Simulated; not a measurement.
# Cs3Zn: one candidate structure, part 2 of 2

Where does Cs3Zn go from the start given, BiF3 (D0_3) type (Fm-3m, No. 225)?

DFT PBE, scalar-relativistic, plane waves, PAW. Earlier steps stand in the parts before.

### Step 4. Second relaxation, mesh chosen anew

input.yaml reads:

```yaml
crystal:
  lattice:
    - [0.0, 5.38012286, 5.38012286]
    - [5.38012286, 0.0, 5.38012286]
    - [5.38012286, 5.38012286, 0.0]
  atoms:
    - { symbol: Cs, position: [0.5, 0.5, 0.5] }
    - { symbol: Cs, position: [0.25, 0.25, 0.25] }
    - { symbol: Cs, position: [0.75, 0.75, 0.75] }
    - { symbol: Zn, position: [0.0, 0.0, 0.0] }
basis:
  ecutwfc: 420
kpoints:
  mp_grid: { grid: [8, 8, 8] }
hamiltonian:
  xc: pbe
scf:
  occupations: { method: gaussian, width: 0.1 }
output:
  forces: true
  stress: true
  eigenvalues: true
  write_density: true
  write_potential: true
  elf: true
  volumetric_format: npy
relax:
  adjacent_minimum: "off"
  f_tol: 0.01
  max_steps: 80
  cell: { stress_tol: 0.05 }
```

Run with:

```
dft run input.yaml --threads 1 --pin off --max-ram 2560MiB --backend cpu --events-out ev --progress --plain --runs-dir out
```

What it wrote (excerpt; [...] marks lines left out):

```text
Warning: RAYON_NUM_THREADS=1 ignored (pool sized by the plan → 1); use --threads N
[...]
Pseudopotentials: kind: paw
Pseudopotential: Cs, paw, valence charge 9, recommended cutoff 420 eV (normal), Cs.paw
Pseudopotential: Zn, paw, valence charge 12, recommended cutoff 420 eV (normal), Zn.paw
Functional definition: PBE
[...]
Crystal: 4 atoms, lattice volume = 311.463 Å³
Basis set: ecut = 420 eV, 6081 PW (Γ), exchange–correlation on 108×108×108 points (8 copies of the dense FFT grid, shifted against one another)
Bands: 24, of which v1, the nominal top of the filled ones, is band 20 counted from 1 (19 counted from 0)
Symmetry: 48 space group operations
Space group: Fm-3m (ITA 225), of the structure as read, at distance tolerance 6.8e-5 Å
k-points: 29 of 512
[...]
SCF iter   1: F=—  HF=-20330.522688 eV  |F-HF|=—  |Δ(HF+E_count)|=         —  Δρ=9.99e-4  dr2=6.71e-3  ethr=1.77e-3  ⟨swp⟩=7.0  Hψ=3266  notcnv=0
[...]
  atom   3  Cs     0.00000000    -0.00000000     0.00000000
  atom   4  Zn     0.00000000     0.00000000    -0.00000000
[...]
--- Stress (GPa, compression-positive) ---
        0.001542      -0.000000      -0.000000
       -0.000000       0.001542       0.000000
       -0.000000       0.000000       0.001542
  P = ⅓ Tr σ = 0.0015 GPa (0.015 kbar)
--- Band table (eV; the first three rows and the last of 29) ---
[... band rows left out ...]
[...]
--- Relaxed structure (1 steps of the walk, 1 accepted, 1 SCFs on fresh bases) ---
  F+E_penalty+E_count = -20330.52626415 eV   max|allowed force component| = 4.626e-18 eV/Å   (the final SCF, on the basis selected at the relaxed cell)
  cell:  # Å, volume = 311.4631 Å³
    - [0.0, 5.38012286, 5.38012286]
    - [5.38012286, 0.0, 5.38012286]
    - [5.38012286, 5.38012286, 0.0]
  atoms:
    - { symbol: Cs, position: [0.49999999999999994, 0.49999999999999994, 0.49999999999999994] }
    - { symbol: Cs, position: [0.24999999999999997, 0.24999999999999997, 0.24999999999999997] }
    - { symbol: Cs, position: [0.75, 0.75, 0.75] }
    - { symbol: Zn, position: [0.0, 0.0, 0.0] }
```

It took 35 s on 1 thread of Arm Neoverse V2, shared host; peak memory 0.6 GiB.

Relaxation path:

```
step  energy from step 1 (eV/cell)  largest force component (eV/Å)  pressure (GPa)  volume (Å³)
   1                        0.0000                          0.0000            0.00       311.46
   2                        0.0000                          0.0000            0.00       311.46
```

Step 1 is the start. Step 2 repeats the geometry before it on a plane-wave basis chosen anew for that cell, so its energy need not be comparable with the rows above.

Lengths and angles in the start's conventional setting:

|  | before | after | change |
| --- | --- | --- | --- |
| a (Å) | 10.760 | 10.760 | 0.0 % |
| b (Å) | 10.760 | 10.760 | 0.0 % |
| c (Å) | 10.760 | 10.760 | 0.0 % |
| volume (Å³/atom) | 77.87 | 77.87 | 0.0 % |
| shortest distance (Å) | 4.659 | 4.659 | 0.0 % |
| space group (0.01 Å) | Fm-3m | Fm-3m | same |

Forces and stress were held to the start's 48 operations: a distortion of lower symmetry was not tested.

Axes a, b and c in the maps are those of this run's conventional cell (a, b, c = 10.760, 10.760, 10.760 Å).

Density in a lattice plane of the grid's cell (edges 10.76 and 10.76 Å, at 0.000 of the third edge), which holds Cs and Zn.

Ten even steps from ' ' (0.00 e/Å³) to '@' (45.84 e/Å³):
```
                                                
                                                
                                                
                                                
                                                
                                                
                                                
                                                
                                                
                      ..@@..                    
                                                
                                                
                                                
                                                
                                                
                                                
                                                
                                                
                                                
@@..                                          ..
```
Columns run along the first of these edges and rows up along the second, over one cell in 24 and 20 even steps from the bottom left corner. Atoms in the plane (fractional): Cs at (0.00, 0.50), Cs at (0.50, 0.00), Zn at (0.00, 0.00), Zn at (0.50, 0.50).

ELF in the same plane.

Ten even steps from ' ' (0.02) to '@' (0.88):
```
  ..::==--::..    **@@@@**@@@@**    ..::--==::..
::--====::::::..  ..**@@@@@@**..  ..::::::====--
====--::::..::..    ..::--::..    ..::..::::--==
::::::::............          ............::::::
......::::......::::..........::::......::::....
      ............::::::::::::::............    
--::..    ..::..::::--======--::::..::..    ..::
@@@@**..  ..::::::====--::--====::::::..  ..**@@
**@@@@**    ..::--==::..  ..::==--::..    **@@@@
  --@@##..  ..::==--::      ::--==::..  ..##@@--
**@@@@**    ..::--==::..  ..::==--::..    **@@@@
@@@@**..  ..::::::====--::--====::::::..  ..**@@
--::..    ..::..::::--======--::::..::..    ..::
      ............::::::::::::::............    
......::::......::::..........::::......::::....
::::::::............          ............::::::
====--::::..::..    ..::--::..    ..::..::::--==
::--====::::::..  ..**@@@@@@**..  ..::::::====--
  ..::==--::..    **@@@@**@@@@**    ..::--==::..
    ::--==::..  ..##@@--  --@@##..  ..::==--::  
```
Columns run along the first of these edges and rows up along the second, over one cell in 24 and 20 even steps from the bottom left corner. Atoms in the plane (fractional): Cs at (0.00, 0.50), Cs at (0.50, 0.00), Zn at (0.00, 0.00), Zn at (0.50, 0.50).

Both are smooth fields of the valence electrons: close to the nuclei they are not physical.

### Step 5. Results

This closing draws on all 2 parts. Changes of volume or cell count from the first structure of part 1.

Formation energies count from the elements, computed with the same settings in runs not shown here.

| quantity | value |
| --- | --- |
| cell (conventional) | a = 10.760 Å, b = 10.760 Å, c = 10.760 Å, α = 90.00°, β = 90.00°, γ = 90.00° |
| space group | Fm-3m (No. 225) |
| volume | 77.87 Å³/atom |
| gap on the mesh | none (metal) |
| formation energy from the elements | +0.201 eV/atom |

**Reading.** The space group stayed Fm-3m, and from the first guess the volume went from 42.97 to 77.87 Å³/atom. The formation energy of +0.20 eV/atom is positive, so the elements lie lower than this structure; another structure of the compound can lie lower.
